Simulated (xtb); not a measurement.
# CH8B2GeO (SMILES BCB[O][GeH3]), step by step, part 2 of 2

xtb 6.7.1. Earlier steps stand in the parts before.

## 3. Vibrational wavenumbers at GFN1-xTB (ALPB benzene) (run 2)

Input file mol.coord:

```
$coord
     -1.445394820943      3.049696711705     -0.530313842354  b
     -1.372526981577      1.523327126322      1.939180257307  c
      1.436909950643      0.374619306946      2.117513711688  b
      2.219936867643     -1.492694665842      0.587912694632  o
      1.033944751828     -3.280848011269     -2.100052642297  ge
     -1.117905283545      5.266496633981     -0.582772639573  h
     -1.670876942133      1.955753155420     -2.522179664016  h
     -2.633692402630     -0.117276403294      1.872321747018  h
     -1.772714282989      2.633522327278      3.624211248114  h
      2.874991531483      1.169343628657      3.670093798419  h
     -1.748733658467     -3.484333720369     -1.905580926811  h
      2.332904695373     -5.739457288452     -1.811132415103  h
      1.863137678052     -1.858111006561     -4.359201327025  h
$end
```

Command:

```console
$ xtb mol.coord --hess --alpb benzene --gfn 1 -P 1 > mol.out 2> xtb.err
```

Log:

```text
* xtb version 6.7.1
   ID    Z sym.   atoms
    1    5 b      1, 3
    2    6 c      2
    3    8 o      4
    4   32 ge     5
    5    1 h      6-13

           -------------------------------------------------
          |                Calculation Setup                |
           -------------------------------------------------

          program call               : xtb mol.coord --hess --alpb benzene --gfn 1 -P 1
          coordinate file            : mol.coord
          omp threads                :                     1

           -------------------------------------------------
          |                 G F N 1 - x T B                 |
           -------------------------------------------------

      * Hamiltonian:
        H0-scaling (s, p, d)           1.850000    2.250000    2.000000
        zeta-weighting                 0.000000
      * Dispersion:
        s8                             2.400000
        a1                             0.630000
        a2                             5.000000
        s9                             0.000000
      * Repulsion:
        kExp                           1.500000
        rExp                           1.000000
      * Coulomb:
        alpha                          2.000000
        third order                    atomic
        anisotropic                    false
      * Halogen bond correction:
        rad-scale                      1.300000
        damping                        0.440000

      * Solvation model:               ALPB
        Solvent                        benzene
        Parameter file                 internal GFN1-xTB/ALPB
        Dielectric constant                7.0000E+00
        Reference state                gsolv [1 M gas/solution]
        Free energy shift                  5.0562E-03 Eh       3.1728E+00 kcal/mol
        Temperature                        2.9815E+02 K
        Density                            8.6700E-01 kg/L
        Solvent mass                       7.8110E+01 g/mol
        Interaction kernel             P16
        Born radius scaling (c1)           1.7593E+00
        Born radii integrator          GBOBC
        Born offset                        0.0000E+00 a0       0.0000E+00 AA
        H-bond correction              false
        Ion screening                  false
        Surface tension                    1.0000E-05 Eh       1.5569E+01 dyn/cm
        Grid points                               230 per atom

          ...................................................
          :                      SETUP                      :
          :.................................................:
          :  # basis functions                  42          :
          :  # atomic orbitals                  41          :
          :  # shells                           27          :
          :  # electrons                        28          :
          :  # halogen bonds                     0          :
          :  max. iterations                   250          :
          :  Hamiltonian                  GFN1-xTB          :
          :  restarted?                      false          :
          :  GBSA solvation                   true          :
          :  PC potential                    false          :
          :  electronic temp.          300.0000000     K    :
          :  accuracy                    1.0000000          :
          :  -> integral cutoff          0.2500000E+02      :
          :  -> integral neglect         0.1000000E-07      :
          :  -> SCF convergence          0.1000000E-05 Eh   :
          :  -> wf. convergence          0.2000000E-04 e    :
          :  Broyden damping             0.4000000          :
          :  net charge                          0          :
          :  unpaired electrons                  0          :
          ...................................................

 iter      E             dE          RMSdq      gap      omega  full diag
   1    -15.6264602 -0.156265E+02  0.769E+00    4.43       0.0  T
   2    -15.6932679 -0.668077E-01  0.455E+00    3.55       1.0  T
   3    -15.5879696  0.105298E+00  0.274E+00    4.09       1.0  T
   4    -15.7716012 -0.183632E+00  0.674E-01    3.94       1.0  T
   5    -15.7752967 -0.369554E-02  0.210E-01    4.03       1.0  T
   6    -15.7763091 -0.101239E-02  0.905E-02    4.04       1.0  T
   7    -15.7764807 -0.171591E-03  0.169E-02    4.04       1.6  T
   8    -15.7764778  0.288795E-05  0.112E-02    4.04       2.5  T
   9    -15.7764809 -0.314224E-05  0.260E-03    4.04      10.7  T
  10    -15.7764811 -0.117929E-06  0.866E-04    4.04      32.0  T
  11    -15.7764811 -0.123819E-07  0.244E-04    4.04     113.6  T
  12    -15.7764811 -0.156833E-08  0.181E-05    4.04    1532.7  T
  13    -15.7764811 -0.405720E-11  0.461E-06    4.04    6011.8  T

   *** convergence criteria satisfied after 13 iterations ***

         #    Occupation            Energy/Eh            Energy/eV
      -------------------------------------------------------------
         1        2.0000           -0.7697290             -20.9454
       ...           ...                  ...                  ...
         8        2.0000           -0.5248207             -14.2811
         9        2.0000           -0.5029689             -13.6865
        10        2.0000           -0.4804260             -13.0731
        11        2.0000           -0.4793373             -13.0434
        12        2.0000           -0.4698635             -12.7856
        13        2.0000           -0.4535019             -12.3404
        14        2.0000           -0.4319376             -11.7536 (HOMO)
        15                         -0.2833500              -7.7103 (LUMO)
        16                         -0.2246560              -6.1132
        17                         -0.2224222              -6.0524
        18                         -0.2038660              -5.5475
        19                         -0.1992060              -5.4207
       ...                                ...                  ...
        41                          0.5677542              15.4494
      -------------------------------------------------------------
                  HL-Gap            0.1485876 Eh            4.0433 eV
             Fermi-level           -0.3576438 Eh           -9.7320 eV

 SCC (total)                   0 d,  0 h,  0 min,  0.016 sec
 SCC setup                      ...        0 min,  0.000 sec (  2.580%)
 Dispersion                     ...        0 min,  0.000 sec (  0.272%)
 classical contributions        ...        0 min,  0.000 sec (  0.095%)
 integral evaluation            ...        0 min,  0.003 sec ( 19.725%)
 iterations                     ...        0 min,  0.006 sec ( 35.313%)
 molecular gradient             ...        0 min,  0.007 sec ( 41.022%)
 printout                       ...        0 min,  0.000 sec (  0.902%)

         :::::::::::::::::::::::::::::::::::::::::::::::::::::
         ::                     SUMMARY                     ::
         :::::::::::::::::::::::::::::::::::::::::::::::::::::
         :: total energy             -15.630286954501 Eh    ::
         :: w/o Gsasa/hb/shift       -15.622926967349 Eh    ::
         :: gradient norm              0.000094023620 Eh/a0 ::
         :: HOMO-LUMO gap              4.043274297335 eV    ::
         ::.................................................::
         :: SCC energy               -15.776481070920 Eh    ::
         :: -> electrostatic           0.059706432818 Eh    ::
         :: -> Gsolv                  -0.009769208939 Eh    ::
         ::    -> Gelec               -0.002409221787 Eh    ::
         ::    -> Gsasa               -0.012416145330 Eh    ::
         ::    -> Ghb                  0.000000000000 Eh    ::
         ::    -> Gshift               0.005056158178 Eh    ::
         :: repulsion energy           0.150544926757 Eh    ::
         :: dispersion energy         -0.004350810338 Eh    ::
         :: halogen bond corr.         0.000000000000 Eh    ::
         :: add. restraining           0.000000000000 Eh    ::
         :: total charge               0.000000000000 e     ::
         :::::::::::::::::::::::::::::::::::::::::::::::::::::

           -------------------------------------------------
          |                Numerical Hessian                |
           -------------------------------------------------
step length          :   0.00500
SCC accuracy         :   0.30000
Hessian scale factor :   1.00000
frozen atoms in %    :   0.00000    0
RMS gradient         :   0.00009
estimated CPU  time      0.02 min

writing file <hessian>, containing the non-mass-weighted Hessian matrix in atomic units (Eₕ/Bohr²).

 projected vibrational frequencies (cm⁻¹)
eigval :       -0.00    -0.00    -0.00    -0.00     0.00     0.00
eigval :       88.56   119.23   135.98   183.83   234.27   285.73
eigval :      420.95   453.25   592.29   610.95   683.42   706.69
eigval :      767.18   811.03   820.75   821.83   885.46   946.19
eigval :     1023.16  1037.12  1110.55  1118.16  1214.41  1282.28
eigval :     1429.98  2227.07  2237.46  2258.01  2353.04  2455.94
eigval :     2541.27  2962.59  3063.64
           -------------------------------------------------
          |                Property Printout                |
           -------------------------------------------------

    * Orbital Energies and Occupations

         #    Occupation            Energy/Eh            Energy/eV
      -------------------------------------------------------------
         1        2.0000           -0.7697289             -20.9454
         2        2.0000           -0.6708266             -18.2541
         3        2.0000           -0.6260763             -17.0364
         4        2.0000           -0.5868151             -15.9681
         5        2.0000           -0.5663110             -15.4101
         6        2.0000           -0.5553931             -15.1130
         7        2.0000           -0.5494107             -14.9502
         8        2.0000           -0.5248207             -14.2811
         9        2.0000           -0.5029689             -13.6865
        10        2.0000           -0.4804260             -13.0731
        11        2.0000           -0.4793373             -13.0434
        12        2.0000           -0.4698635             -12.7856
        13        2.0000           -0.4535019             -12.3404
        14        2.0000           -0.4319376             -11.7536 (HOMO)
        15                         -0.2833500              -7.7103 (LUMO)
        16                         -0.2246561              -6.1132
        17                         -0.2224224              -6.0524
        18                         -0.2038661              -5.5475
        19                         -0.1992060              -5.4207
        20                         -0.1706012              -4.6423
        21                         -0.1240611              -3.3759
        22                         -0.0901436              -2.4529
        23                         -0.0809002              -2.2014
        24                         -0.0775945              -2.1115
        25                         -0.0732953              -1.9945
       ...                                ...                  ...
        41                          0.5677542              15.4494
      -------------------------------------------------------------
                  HL-Gap            0.1485876 Eh            4.0433 eV
             Fermi-level           -0.3576438 Eh           -9.7320 eV

  Mulliken/CM5 charges         n(s)   n(p)   n(d)
     1      0.22389 -0.05936   1.022  1.754  0.000
     2     -0.23074 -0.20783   1.067  3.164  0.000
     3      0.41647  0.20559   0.924  1.659  0.000
     4     -0.49295 -0.50669   1.695  4.798  0.000
     5      0.32662  0.15249   1.355  1.900  0.418
     6     -0.08491  0.01952   1.085  0.000  0.000
     7     -0.07857  0.02250   1.079  0.000  0.000
     8      0.05737  0.12441   0.943  0.000  0.000
     9      0.03836  0.10245   0.962  0.000  0.000
    10     -0.08760  0.02215   1.088  0.000  0.000
    11     -0.02970  0.04117   1.030  0.000  0.000
    12     -0.02951  0.04143   1.030  0.000  0.000
    13     -0.02873  0.04218   1.029  0.000  0.000

Wiberg/Mayer (AO) data.
largest (>0.10) Wiberg bond orders for each atom

 ---------------------------------------------------------------------------
     #   Z sym  total        # sym  WBO       # sym  WBO       # sym  WBO
 ---------------------------------------------------------------------------
     1   5      3.202 --     2      1.121     6      0.963     7      0.895
                             3      0.107
     2   6      3.974 --     1      1.121     9      0.969     8      0.926
                             3      0.892
     3   5      3.233 --     4      1.227    10      0.917     2      0.892
                             1      0.107
     4   8      2.313 --     3      1.227     5      0.962
     5  32      3.980 --     4      0.962    12      0.916    13      0.916
                            11      0.914
     6   1      0.996 --     1      0.963
     7   1      0.998 --     1      0.895
     8   1      1.003 --     2      0.926
     9   1      1.008 --     2      0.969
    10   1      0.999 --     3      0.917
    11   1      0.999 --     5      0.914
    12   1      1.000 --     5      0.916
    13   1      1.000 --     5      0.916
 ---------------------------------------------------------------------------

Topologies differ in total number of bonds
Writing topology from bond orders to xtbtopo.mol

 dipole moment from electron density (au)
     X       Y       Z
  -0.4476  -0.3874  -0.1607  total (Debye):    1.559

           -------------------------------------------------
          |               Frequency Printout                |
           -------------------------------------------------
 projected vibrational frequencies (cm⁻¹)
eigval :       -0.00    -0.00    -0.00    -0.00     0.00     0.00
eigval :       88.56   119.23   135.98   183.83   234.27   285.73
eigval :      420.95   453.25   592.29   610.95   683.42   706.69
eigval :      767.18   811.03   820.75   821.83   885.46   946.19
eigval :     1023.16  1037.12  1110.55  1118.16  1214.41  1282.28
eigval :     1429.98  2227.07  2237.46  2258.01  2353.04  2455.94
eigval :     2541.27  2962.59  3063.64
 reduced masses (amu)
    1:      6.13    2:      4.99    3:      6.62    4:      6.77    5:      4.68    6:      6.33
    7:      2.39    8:      3.53    9:      1.12   10:      3.21   11:      1.76   12:      1.32
   13:      8.02   14:      2.46   15:      1.15   16:      1.16   17:      1.09   18:      1.41
   19:      1.06   20:      1.21   21:      1.68   22:      1.02   23:      1.55   24:      1.70
   25:      1.83   26:      1.55   27:      1.32   28:      1.26   29:      1.48   30:      4.03
   31:      1.15   32:      1.02   33:      1.02   34:      1.01   35:      1.08   36:      1.08
   37:      1.09   38:      1.07   39:      1.09
 IR intensities (km·mol⁻¹)
    1:      0.33    2:      0.35    3:      0.20    4:      0.03    5:      0.51    6:      0.05
    7:      3.52    8:      3.12    9:      0.64   10:      3.40   11:      4.48   12:      0.68
   13:    139.62   14:      4.01   15:    139.29   16:    129.90   17:      8.03   18:     17.93
   19:    268.83   20:     87.57   21:    103.51   22:    156.70   23:     61.62   24:     88.78
   25:     22.21   26:    261.82   27:    294.23   28:     43.61   29:    216.58   30:    506.49
   31:     14.31   32:    526.42   33:    519.51   34:     49.39   35:    341.40   36:    276.79
   37:    221.25   38:     19.19   39:     22.38
 Raman intensities (Ä⁴*amu⁻¹)
    1:      0.00    2:      0.00    3:      0.00    4:      0.00    5:      0.00    6:      0.00
    7:      0.00    8:      0.00    9:      0.00   10:      0.00   11:      0.00   12:      0.00
   13:      0.00   14:      0.00   15:      0.00   16:      0.00   17:      0.00   18:      0.00
   19:      0.00   20:      0.00   21:      0.00   22:      0.00   23:      0.00   24:      0.00
Molecule has no symmetry elements
It seems to be the C1 point group
   25:      0.00   26:      0.00   27:      0.00   28:      0.00   29:      0.00   30:      0.00
   31:      0.00   32:      0.00   33:      0.00   34:      0.00   35:      0.00   36:      0.00
   37:      0.00   38:      0.00   39:      0.00
 output can be read by thermo (or use thermo option).
 writing <g98.out> molden fake output.
 recommended (thermochemical) frequency scaling factor: 1.0
           -------------------------------------------------
          |             Thermodynamic Functions             |
           -------------------------------------------------

c1  symmetry found (for desy threshold:  0.10E+00) used in thermo

          ...................................................
          :                      SETUP                      :
          :.................................................:
          :  # frequencies                          33      :
          :  # imaginary freq.                       0      :
          :  linear?                             false      :
          :  only rotor calc.                    false      :
          :  symmetry                               c1      :
          :  rotational number                       1      :
          :  scaling factor                  1.0000000      :
          :  rotor cutoff                   50.0000000 cm⁻¹ :
          :  imag. cutoff                  -20.0000000 cm⁻¹ :
          :.................................................:

    mode    ω/cm⁻¹     T·S(HO)/kcal·mol⁻¹    T·S(FR)/kcal·mol⁻¹   T·S(vib)
   ------------------------------------------------------------------------
       1     88.56    -1.10064 ( 90.78%)    -0.88696 (  9.22%)    -1.08093
       2    119.23    -0.92810 ( 97.00%)    -0.79894 (  3.00%)    -0.92423
       3    135.98    -0.85263 ( 98.20%)    -0.76002 (  1.80%)    -0.85097
       4    183.83    -0.68252 ( 99.46%)    -0.67074 (  0.54%)    -0.68245
       5    234.27    -0.55037 ( 99.79%)    -0.59893 (  0.21%)    -0.55047
       6    285.73    -0.44696 ( 99.91%)    -0.54012 (  0.09%)    -0.44704
   ------------------------------------------------------------------------

   temp. (K)  partition function   enthalpy   heat capacity  entropy
                                   cal/mol     cal/K/mol   cal/K/mol   J/K/mol
 298.15  VIB   82.0                 3334.844     22.758     19.857
         ROT  0.218E+06              888.727      2.981     27.410
         INT  0.179E+08             4223.571     25.739     47.267
         TR   0.455E+26             1481.212      4.968     40.507
         TOT                        5704.7835    30.7069    87.7749   367.2500

       T/K    H(0)-H(T)+PV         H(T)/Eh          T*S/Eh         G(T)/Eh
   ------------------------------------------------------------------------
    298.15    0.909115E-02    0.953933E-01    0.417047E-01    0.536886E-01
   ------------------------------------------------------------------------

         :::::::::::::::::::::::::::::::::::::::::::::::::::::
         ::                  THERMODYNAMIC                  ::
         :::::::::::::::::::::::::::::::::::::::::::::::::::::
         :: total free energy         -15.576598340841 Eh   ::
         ::.................................................::
         :: total energy              -15.630286955174 Eh   ::
         :: zero point energy           0.086302131268 Eh   ::
         :: G(RRHO) w/o ZPVE           -0.032613516934 Eh   ::
         :: G(RRHO) contrib.            0.053688614334 Eh   ::
         :::::::::::::::::::::::::::::::::::::::::::::::::::::

           -------------------------------------------------
          | TOTAL ENERGY              -15.630286955174 Eh   |
          | TOTAL ENTHALPY            -15.534893672762 Eh   |
          | TOTAL FREE ENERGY         -15.576598340841 Eh   |
          | GRADIENT NORM               0.000094033184 Eh/α |
          | HOMO-LUMO GAP               4.043273519075 eV   |
           -------------------------------------------------

------------------------------------------------------------------------
------------------------------------------------------------------------
 total:
 * wall-time:     0 d,  0 h,  0 min,  1.030 sec
 *  cpu-time:     0 d,  0 h,  0 min,  1.029 sec
 * ratio c/w:     1.000 speedup
 SCF:
 * wall-time:     0 d,  0 h,  0 min,  0.017 sec
 *  cpu-time:     0 d,  0 h,  0 min,  0.017 sec
 * ratio c/w:     1.000 speedup
 analytical hessian:
 * wall-time:     0 d,  0 h,  0 min,  1.003 sec
 *  cpu-time:     0 d,  0 h,  0 min,  1.003 sec
 * ratio c/w:     1.000 speedup
```

Standard error:

```text
normal termination of xtb
```

Wall time 1.1 s (1 thread of Arm Neoverse N1, shared host).

## 4. What came out

What follows sums up all 2 parts.

| quantity | value |
| --- | --- |
| run 1, GFN1-xTB: total energy at the end | -15.63029 Eh |
| run 1, GFN1-xTB: dipole moment | 1.56 D |
| run 1, GFN1-xTB: HOMO energy | -11.75 eV |
| run 1, GFN1-xTB: LUMO energy | -7.71 eV |
| run 1, GFN1-xTB: HOMO–LUMO gap | 4.04 eV |
| run 1, GFN1-xTB: dispersion energy | -11.42 kJ/mol |
| run 1, GFN1-xTB: solvent term in the energy | -25.6 kJ/mol |
| run 2, GFN1-xTB: lowest harmonic wavenumber | 89 cm⁻¹ |
| run 2, GFN1-xTB: highest harmonic wavenumber | 3064 cm⁻¹ |
| run 2, GFN1-xTB: zero-point energy | 226.6 kJ/mol |

In words: The optimisation (run 1, GFN1-xTB) took 17 steps and changed the energy by -0.093 eV. All 33 modes (run 2, GFN1-xTB) are real, so the shape is a minimum at this level.
